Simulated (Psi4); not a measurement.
**InPH6 (SMILES [PH3+][InH3-]) at HSE06/def2-SVP (core potential)**

What is the energy change on altering one bond length of InPH6 at HSE06/def2-SVP (core potential)? 

The results are computed with Psi4 1.11.

1 further run of the same task is left out (set aside as unsound or not needed).

**1. The system as given**

The species is InPH6 (8 atoms), meant as a singlet with charge 0. SMILES: `[PH3+][InH3-]`. Geometry: relaxed at PBE0-D4/def2-TZVP.

Bond lengths: P1–In2 2.782 Å, P1–H3 1.411 Å, P1–H4 1.411 Å, P1–H5 1.411 Å, In2–H6 1.731 Å, In2–H7 1.731 Å, In2–H8 1.731 Å. Some angles: P1–In2–H6 95.3°, P1–In2–H7 95.1°, P1–In2–H8 95.2°, In2–P1–H3 119.8°, In2–P1–H4 119.6°, In2–P1–H5 119.7°, H6–In2–H7 119.2°, H6–In2–H8 119.2°, H7–In2–H8 119.2°, H3–P1–H4 97.6°.

**2. A single-point energy at HSE06/def2-SVP (core potential)**

File calc.py:

```python
import psi4

psi4.set_memory(1600000000)
psi4.set_num_threads(1)
psi4.set_output_file('h6inp.out', False)

m = psi4.geometry("""
P     -0.593300     0.062600    -1.026600
In     0.822000    -0.099900     1.362800
H     -1.997500    -0.077200    -1.021800
H     -0.318900    -0.855700    -2.062100
H     -0.526800     1.240500    -1.800800
H      0.023300     1.240800     2.111900
H      2.376100     0.140700     0.638900
H      0.307400    -1.708800     1.741800
symmetry c1
""")

options = {'basis': 'def2-SVP', 'reference': 'rks', 'puream': True, 'e_convergence': 1e-09, 'd_convergence': 1e-08, 'scf_type': 'pk', 'dft_radial_points': 99, 'dft_spherical_points': 590}
psi4.set_options(options)

result, w = psi4.energy("HSE06", return_wfn=True)
print(f'total energy {result:.8f} hartree = {result * 27.211386:.5f} eV')
```

Started as:

```bash
$ python calc.py
```

h6inp.out:

```text
Psi4 1.11 release

   => Loading Basis Set <=

    Name: DEF2-SVP
    Role: ORBITAL
    Keyword: BASIS

    !!!  WARNING: ECP capability is in beta. Please check occupations closely.  !!!

         ---------------------------------------------------------
                                   SCF
                              RKS Reference
                        1 Threads,   1525 MiB Core
         ---------------------------------------------------------

  ==> Geometry <==

    Molecular point group: c1
    Full point group: C1

    Geometry (in Angstrom), charge = 0, multiplicity = 1:

       Center              X                  Y                   Z               Mass
    ------------   -----------------  -----------------  -----------------  -----------------
         P           -1.093132104481     0.125524600164    -1.845415261840    30.973761998420
         IN           0.322167895519    -0.036975399836     0.543984738160   114.903878776000
         H           -2.497332104481    -0.014275399836    -1.840615261840     1.007825032230
         H           -0.818732104481    -0.792775399836    -2.880915261840     1.007825032230
         H           -1.026632104481     1.303424600164    -2.619615261840     1.007825032230
         H           -0.476532104481     1.303724600164     1.293084738160     1.007825032230
         H            1.876267895519     0.203624600164    -0.179915261840     1.007825032230
         H           -0.192432104481    -1.645875399836     0.922984738160     1.007825032230

  Running in c1 symmetry.

  Rotational constants: A =      1.24617  B =      0.07585  C =      0.07585 [cm^-1]
  Rotational constants: A =  37359.17710  B =   2273.98919  C =   2273.97835 [MHz]
  Nuclear repulsion =  114.498465873388241

  Charge       = 0
  Multiplicity = 1
  Electrons    = 42
  Nalpha       = 21
  Nbeta        = 21

  ==> Algorithm <==

  SCF Algorithm Type is PK.
  DIIS enabled.
  MOM disabled.
  Fractional occupation disabled.
  Guess Type is SAD.
  Energy threshold   = 1.00e-09
  Density threshold  = 1.00e-08
  Integral threshold = 1.00e-12

  ==> Primary Basis <==

  Basis Set: DEF2-SVP
    Blend: DEF2-SVP
    Number of shells: 36
    Number of basis functions: 74
    Number of Cartesian functions: 77
    Spherical Harmonics?: true
    Max angular momentum: 2

  Core potential: DEF2-SVP
    Number of shells: 4
    Number of ECP primitives: 18
    Number of ECP core electrons: 28
    Max angular momentum: 3

  ==> DFT Potential <==

   => LibXC <=

    Version 7.1.2

   => Composite Functional: HSE06 <=

    HSE06 Hyb-GGA Exchange-Correlation Functional

    Deriv               =              1
    GGA                 =           TRUE
    Meta                =          FALSE

    Exchange Hybrid     =           TRUE
    MP2 Hybrid          =          FALSE

   => Exchange Functionals <=

    1.0000   short-range part of the PBE (default w=0 gives PBEh) [omega = 0.1100]
    -0.2500   short-range part of the PBE (default w=0 gives PBEh) [omega = 0.1100]

   => Exact (HF) Exchange <=

    -0.2500            HF,LR [omega = 0.1100]
    0.2500               HF

   => Correlation Functionals <=

    1.0000   Perdew, Burke & Ernzerhof

   => LibXC Density Thresholds  <==

    XC_HYB_GGA_XC_HSE06:  1.00E-15

   => Molecular Quadrature <=

    Radial Scheme          =       TREUTLER
    Pruning Scheme         =           NONE
    Nuclear Scheme         =       TREUTLER

    Blocking Scheme        =         OCTREE
    BS radius alpha        =              1
    Pruning alpha          =              1
    Radial Points          =             99
    Spherical Points       =            590
    Total Points           =         445782
    Total Blocks           =           3240
    Max Points             =            256
    Max Functions          =             74
    Weights Tolerance      =       1.00E-15

  ==> Integral Setup <==

  Using in-core PK algorithm.
   Calculation information:
      Number of atoms:                   8
      Number of AO shells:              36
      Number of primitives:             71
      Number of atomic orbitals:        77
      Number of basis functions:        74

      Integral cutoff                 1.00e-12
      Number of threads:                 1

  Performing in-core PK
  Using 11555100 doubles for integral storage.
  We computed 208682 shell quartets total.
  Whereas there are 222111 unique shell quartets.

  Computing range-separated integrals for PK
  We computed 208682 wK shell quartets total.
  Whereas there are 222111 wK unique shell quartets.

  ==> DiskJK: Disk-Based J/K Matrices <==

    J tasked:                  Yes
    K tasked:                  Yes
    wK tasked:                 Yes
    Omega:               1.100E-01
    Memory [MiB]:              387
    Schwarz Cutoff:          1E-12

  Cached 100.0% of DFT collocation blocks in 0.740 [GiB].

  Minimum eigenvalue in the overlap matrix is 1.2969093688E-02.
  Reciprocal condition number of the overlap matrix is 2.9385262278E-03.
    Using symmetric orthogonalization.

  ==> Pre-Iterations <==

  SCF Guess: Superposition of Atomic Densities via on-the-fly atomic UHF (no occupation information).

   -------------------------
    Irrep   Nso     Nmo
   -------------------------
     A         74      74
   -------------------------
    Total      74      74
   -------------------------

  ==> Iterations <==

                        Total Energy        Delta E     RMS |[F,P]|

   @RKS iter SAD:  -533.76720142807528   -5.33767e+02   0.00000e+00
   @RKS iter   1:  -534.72268134813476   -9.55480e-01   4.50112e-03 ADIIS/DIIS
   @RKS iter   2:  -534.75848286434666   -3.58015e-02   3.96956e-03 ADIIS/DIIS
   @RKS iter   3:  -534.80454419271746   -4.60613e-02   3.42016e-04 ADIIS/DIIS
   @RKS iter   4:  -534.80500431262942   -4.60120e-04   4.43191e-05 DIIS
   @RKS iter   5:  -534.80501354014848   -9.22752e-06   9.36988e-06 DIIS
   @RKS iter   6:  -534.80501396506872   -4.24920e-07   2.31653e-06 DIIS
   @RKS iter   7:  -534.80501397074420   -5.67547e-09   3.88027e-07 DIIS
   @RKS iter   8:  -534.80501397130354   -5.59339e-10   6.37683e-08 DIIS
   @RKS iter   9:  -534.80501397129467    8.86757e-12   1.21107e-08 DIIS
   @RKS iter  10:  -534.80501397131820   -2.35332e-11   1.26435e-09 DIIS
  Energy and wave function converged.

  ==> Post-Iterations <==

   Electrons on quadrature grid:
      Ntotal   =   42.0000001596 ; deviation = 1.596e-07

    Orbital Energies [Eh]
    ---------------------

    Doubly Occupied:

       1A    -77.239833     2A     -6.646077     3A     -4.785214
       4A     -4.785213     5A     -4.781809     6A     -4.670030
       7A     -3.069616     8A     -3.060550     9A     -3.060549
      10A     -0.743207    11A     -0.734464    12A     -0.734461
      13A     -0.731817    14A     -0.731811    15A     -0.692048
      16A     -0.429539    17A     -0.429523    18A     -0.420483
      19A     -0.305486    20A     -0.261213    21A     -0.261191

    Virtual:

      22A     -0.023308    23A     -0.005263    24A     -0.005212
      25A      0.035117    26A      0.059789    27A      0.067795
      28A      0.067829    29A      0.170982    30A      0.188834
      31A      0.188846    32A      0.195328    33A      0.272142
      34A      0.272216    35A      0.350674    36A      0.358509
      37A      0.358793    38A      0.461305    39A      0.465505
      40A      0.465601    41A      0.498413    42A      0.498640
      43A      0.507246    44A      0.630358    45A      0.637767
      46A      0.637833    47A      0.689798    48A      0.763254
      49A      0.763423    50A      0.867277    51A      0.927481
      52A      0.927591    53A      1.336661    54A      1.414241
      55A      1.423283    56A      1.423304    57A      1.540994
      58A      1.587317    59A      1.587525    60A      1.636316
      61A      1.636338    62A      1.653715    63A      1.653792
      64A      1.728531    65A      1.773107    66A      1.968611
      67A      1.968701    68A      2.052615    69A      2.199210
      70A      2.199362    71A     16.282354    72A     16.368090
      73A     16.368147    74A     61.174115

    Final Occupation by Irrep:
              A
    DOCC [    21 ]
    NA   [    21 ]
    NB   [    21 ]

  @RKS Final Energy:  -534.80501397131820

   => Energetics <=

    Nuclear Repulsion Energy =            114.4984658733882412
    One-Electron Energy =               -1038.3362387479890003
    Two-Electron Energy =                 421.5489190988425889
    DFT Exchange-Correlation Energy =     -32.5161601955600403
    Empirical Dispersion Energy =           0.0000000000000000
    VV10 Nonlocal Energy =                  0.0000000000000000
    Total Energy =                       -534.8050139713182034

Computation Completed

Properties will be evaluated at   0.000000,   0.000000,   0.000000 [a0]

Properties computed using the SCF density matrix

 Multipole Moments:

 ------------------------------------------------------------------------------------
     Multipole            Electronic (a.u.)      Nuclear  (a.u.)        Total (a.u.)
 ------------------------------------------------------------------------------------

 L = 1.  Multiply by 2.5417464519 to convert [e a0] to [Debye]
 Dipole X            :         23.3191091          -24.1258469           -0.8067379
 Dipole Y            :         -2.6747474            2.7669997            0.0922524
 Dipole Z            :         39.3851373          -40.7472971           -1.3621597
 Magnitude           :                                                    1.5858170

 ------------------------------------------------------------------------------------

	total time  =         32 seconds =       0.53 minutes
```

On the terminal:

```text
total energy -534.80501397 hartree = -14552.78567 eV
```

Run time: 33 s. Hardware: 1 thread of Intel Xeon Platinum 8488C (Sapphire Rapids), shared host; peak memory 1.1 GiB.

[end of part 1 of 2]
